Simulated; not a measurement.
# Ba (bcc type): how the settings move a single-point run

Question: which choices in the input matter for Ba (bcc type)?

Program: an electronic-structure code. Level of theory: reference: DFT, PBE, norm-conserving pseudopotentials, the program's default files, scalar-relativistic. These are calculated values, not measurements.

## (1) Starting point

It takes space group Im-3m (No. 229, cubic). Conventional cell: a = 4.887 Å, b = 4.887 Å, c = 4.887 Å, α = 90.00°, β = 90.00°, γ = 90.00°. Ba (site symmetry m-3m) has 8 Ba at 4.23 Å in its first shell of neighbours.

Structure file:

```xyz
1
Lattice="-2.4436 2.4436 2.4436 2.4436 -2.4436 2.4436 2.4436 2.4436 -2.4436" Properties=species:S:1:pos:R:3 pbc="T T T"
Ba    0.0000    0.0000    0.0000
```

## (2) Reference

input.yaml reads:

```yaml
crystal:
  lattice:
    - [-2.4436269182, 2.4436269182, 2.4436269182]
    - [2.4436269182, -2.4436269182, 2.4436269182]
    - [2.4436269182, 2.4436269182, -2.4436269182]
  atoms:
    - { symbol: Ba, position: [0.0, 0.0, 0.0] }
kpoints:
  mp_grid: { grid: [11, 11, 11] }
scf:
  occupations: { method: fermi_dirac, width: 0.08 }
hamiltonian:
  xc: pbe
  pseudopotentials: { kind: nc }
output:
  forces: true
  stress: true
  eigenvalues: true
```

Launch:

```bash
$ dft run input.yaml --threads 1 --pin off --max-ram 2048MiB --backend cpu --events-out ev --progress --plain --runs-dir out
```

From the output:

```text
[...]
Basis set: ecut = 770 eV, 2899 PW (Γ), exchange–correlation on 80×80×80 points (8 copies of the dense FFT grid, shifted against one another)
[...]
k-points: 56 of 1331
[...]
SCF iter   1: F=—  HF=-761.524836 eV  |F-HF|=—  |Δ(HF+E_count)|=         —  Δρ=5.67e-3  dr2=1.35e-2  ethr=3.10e-3  ⟨swp⟩=12.6  Hψ=7417  notcnv=0
preconditioner: auto → Kerker (q_TF=auto, 2.033 Å⁻¹)  [metal: Δε(μ)=0.082 eV  Ē_g=2.904 eV  σ=0.080 eV  W_gap=0.25  n_scr=12 (ndim 8)  ℏωp=6.9 eV  f_vac=0.000  D(μ)=1.16/eV (n_scr^D=12)]
SCF iter   2: F=—  HF=-761.526893 eV  |F-HF|=—  |Δ(HF+E_count)|=   2.06e-3  Δρ=3.46e-3  dr2=5.54e-3  ethr=1.35e-4  ⟨swp⟩=2.1  Hψ=1034  notcnv=0
[...]
SCF iter   5: F=—  HF=-761.529203 eV  |F-HF|=—  |Δ(HF+E_count)|=   1.29e-5  Δρ=6.78e-5  dr2=2.18e-6  ethr=4.40e-7  ⟨swp⟩=2.4  Hψ=830  notcnv=0
SCF iter   6: F=-761.529202 eV  HF=-761.529202 eV  |F-HF|=8.91e-9  |Δ(HF+E_count)|=   7.58e-7  Δρ=6.77e-6  dr2=4.40e-8  ethr=1.00e-9  ⟨swp⟩=10.4  Hψ=4441  notcnv=0
[...]
SCF converged after 6 iterations
Free energy (F): -761.529202 eV
[...]
E sigma→0 (E₀):  -761.516160 eV
[...]
Fermi energy:    6.478057 eV
[...]
  P = ⅓ Tr σ = 0.7999 GPa (7.999 kbar)
[...]
```

Wall time 4 s (1 thread of Arm Neoverse V2, shared host); peak memory 0.31 GiB.

## (3) Changed: scf.algorithm direct_min

Edit input.yaml of step 2 so:

```diff
@@ -11,2 +11,3 @@
   occupations: { method: fermi_dirac, width: 0.08 }
+  algorithm: direct_min
 hamiltonian:
```

Launch:

```bash
$ dft run input.yaml --threads 1 --pin off --max-ram 2048MiB --backend cpu --events-out ev --progress --plain --runs-dir out
```

The log of the run:

```text
Engine: dft
Pseudopotentials: kind: nc
Pseudopotential: Ba, nc, valence charge 10, recommended cutoff 770 eV (normal), Ba.nc.paw
Functional definition: PBE
  parameter kappa = 0.804
  parameter beta = 0.06672455060314922
  exchange = pbe_x(kappa = kappa, mu = beta*pi^2/3)
  correlation = pbe_c(beta = beta)
Crystal: 1 atoms, lattice volume = 58.367 Å³
Basis set: ecut = 770 eV, 2899 PW (Γ), exchange–correlation on 80×80×80 points (8 copies of the dense FFT grid, shifted against one another)
Bands: 9, of which v1, the nominal top of the filled ones, is band 5 counted from 1 (4 counted from 0)
Symmetry: 48 space group operations
Space group: Im-3m (ITA 229), of the structure as read, at distance tolerance 3.9e-5 Å
k-points: 56 of 1331
Non-local potential: Ba, projectors of the file, l = 0: 2, l = 1: 2, l = 2: 2, l = 3: 2
Initial density: superposition of atomic densities (chi_scale 0.1, normalization cell)
Initial wavefunctions: pseudopotential atomic-orbital guess
Functional: x = pbe(κ = 0.804, μ = 0.2195149727645171), c = pbe(β = 0.06672455060314922)
iter 1 solved again at ethr=1.30e-4 eV; its pass at ethr=1.00e-1 eV (dr2=1.30e-2 eV) is discarded
SCF iter   1: F=—  HF=-761.525448 eV  |F-HF|=—  |Δ(HF+E_count)|=         —  Δρ=5.77e-3  dr2=1.39e-2  ethr=1.30e-4  ⟨swp⟩=12.4  Hψ=4926  notcnv=1
preconditioner: auto → Kerker (q_TF=auto, 2.033 Å⁻¹)  [metal: Δε(μ)=0.082 eV  Ē_g=2.904 eV  σ=0.080 eV  W_gap=0.25  n_scr=12 (ndim 8)  ℏωp=6.9 eV  f_vac=0.000  D(μ)=1.16/eV (n_scr^D=12)]
iter 2 solved again at ethr=5.87e-6 eV; its pass at ethr=1.30e-4 eV (dr2=5.87e-4 eV) is discarded
SCF iter   2: F=—  HF=-761.529455 eV  |F-HF|=—  |Δ(HF+E_count)|=   4.01e-3  Δρ=8.82e-4  dr2=6.02e-4  ethr=5.87e-6  ⟨swp⟩=4.1  Hψ=2333  notcnv=0
SCF iter   3: F=—  HF=-761.529188 eV  |F-HF|=—  |Δ(HF+E_count)|=   2.67e-4  Δρ=6.96e-5  dr2=2.83e-6  ethr=5.87e-6  ⟨swp⟩=2.8  Hψ=913  notcnv=0
SCF iter   4: F=—  HF=-761.529202 eV  |F-HF|=—  |Δ(HF+E_count)|=   1.36e-5  Δρ=3.96e-5  dr2=1.76e-7  ethr=2.83e-8  ⟨swp⟩=6.6  Hψ=1871  notcnv=0
SCF iter   5: F=-761.529202 eV  HF=-761.529202 eV  |F-HF|=1.02e-10  |Δ(HF+E_count)|=   2.13e-8  Δρ=6.90e-7  dr2=2.17e-10  ethr=1.76e-9  ⟨swp⟩=3.8  Hψ=997  notcnv=0
SCF 1 converged in 5 iterations: F = -761.529202 eV  dr2 = 2.17e-10
  Residual-converged pass: ⟨swp⟩=5.6  Hψ=1443  notcnv=0  max |occ|·‖R‖ = 6.6e-6 eV (tolerance 6.7e-6 eV)  dr2=1.99e-10  max |Δocc| = 1.3e-8
SCF converged after 5 iterations
Stability not checked: this state was not tested for a lower state beside it, because a direct minimisation reached the state, and no test of it is asked (direct_minimisation; see scf.lower_state_search)
Free energy (F): -761.529202 eV
Harris-Foulkes:  -761.529202 eV  (|F-HF|=1.02e-10)
Internal energy: -761.503118 eV  (E = F + TS)
E sigma→0 (E₀):  -761.516160 eV
Entropy (-TS):   -0.026083 eV (-26.083 meV/atom)
Fermi energy:    6.477987 eV
--- Per-component energies (eV) ---
  E_band       = -77.429875
  E_kinetic    = 176.952444
  E_local      = -439.774580  (includes V_loc(G=0)·N_el)
  E_nonlocal   = 105.109598
  E_hartree    = 110.266606
  E_xc         = -177.931242
  E_vxc        = -140.250319  (∫ρ·V_xc dr)
  E_ewald      = -536.125944
  E_smearing   = -0.026083  (= −TS)
  E_closure    = 0.000000  (closes the sum)
  Σ components = -761.529202   (vs F -761.529202, Δ=0.00e0)
--- Forces (eV/Å), atoms counted from 1 ---
  atom   1  Ba     0.00000000    -0.00000000     0.00000000
  max |Σ_I F_I| component: 2.71e-31 eV/Å
--- Stress (GPa, compression-positive) ---
        0.800201       0.000000       0.000000
        0.000000       0.800201      -0.000000
       -0.000000       0.000000       0.800201
  P = ⅓ Tr σ = 0.8002 GPa (8.002 kbar)
--- Band table (eV; the first three rows and the last of 56) ---
  k-point 0: bands = ["-22.2740", "-7.1653", "-7.1653", "-7.1653", "3.7063", "8.4075", "8.4075", "8.4075", "9.9139"]
  k-point 1: bands = ["-22.2693", "-7.2160", "-7.1805", "-7.1657", "3.8753", "8.2596", "8.3157", "8.5695", "9.6460"]
  k-point 2: bands = ["-22.2565", "-7.3480", "-7.2210", "-7.1668", "4.3361", "7.9300", "7.9642", "9.0436", "9.5056"]
  k-point 55: bands = ["-22.1713", "-7.5688", "-7.5595", "-7.5595", "5.8754", "5.8930", "10.3771", "10.3771", "10.6177"]
```

Run time: 8.8 s. Hardware: 1 thread of Arm Neoverse V2, shared host; peak memory 0.35 GiB.

Same state: the changed solver leaves the energy within 0.5 meV/atom. Cost: 5 SCF cycles against 6, 8.8 s against 4 s.

## (4) Comparison

| run | ending | energy change | pressure (GPa) | gap (eV) | force (eV/Å) | cycles | time |
| --- | --- | --- | --- | --- | --- | --- | --- |
| reference | converged | 0 | 0.8 | 0.00 | 0.00 | 6 | 4 s |
| 1: scf.algorithm direct_min | converged | 0.0 meV/atom | 0.8 | 0.00 | 0.00 | 5 | 8.8 s |

Residual by cycle in the longest SCF loop of each run; runs are numbered as in the table. The quantity is the density residual dr2, in eV.

```
cycle  reference    run 1
    1     0.0135   0.0139
    2    0.00554   6.0e-4
    3     2.1e-4   2.8e-6
    4     4.4e-5   1.8e-7
    5     2.2e-6  2.2e-10
    6     4.4e-8        -
```

What this shows: With the changed solver the energy agrees within 0.5 meV/atom. Cost: 5 SCF cycles against 6, 8.8 s against 4 s.
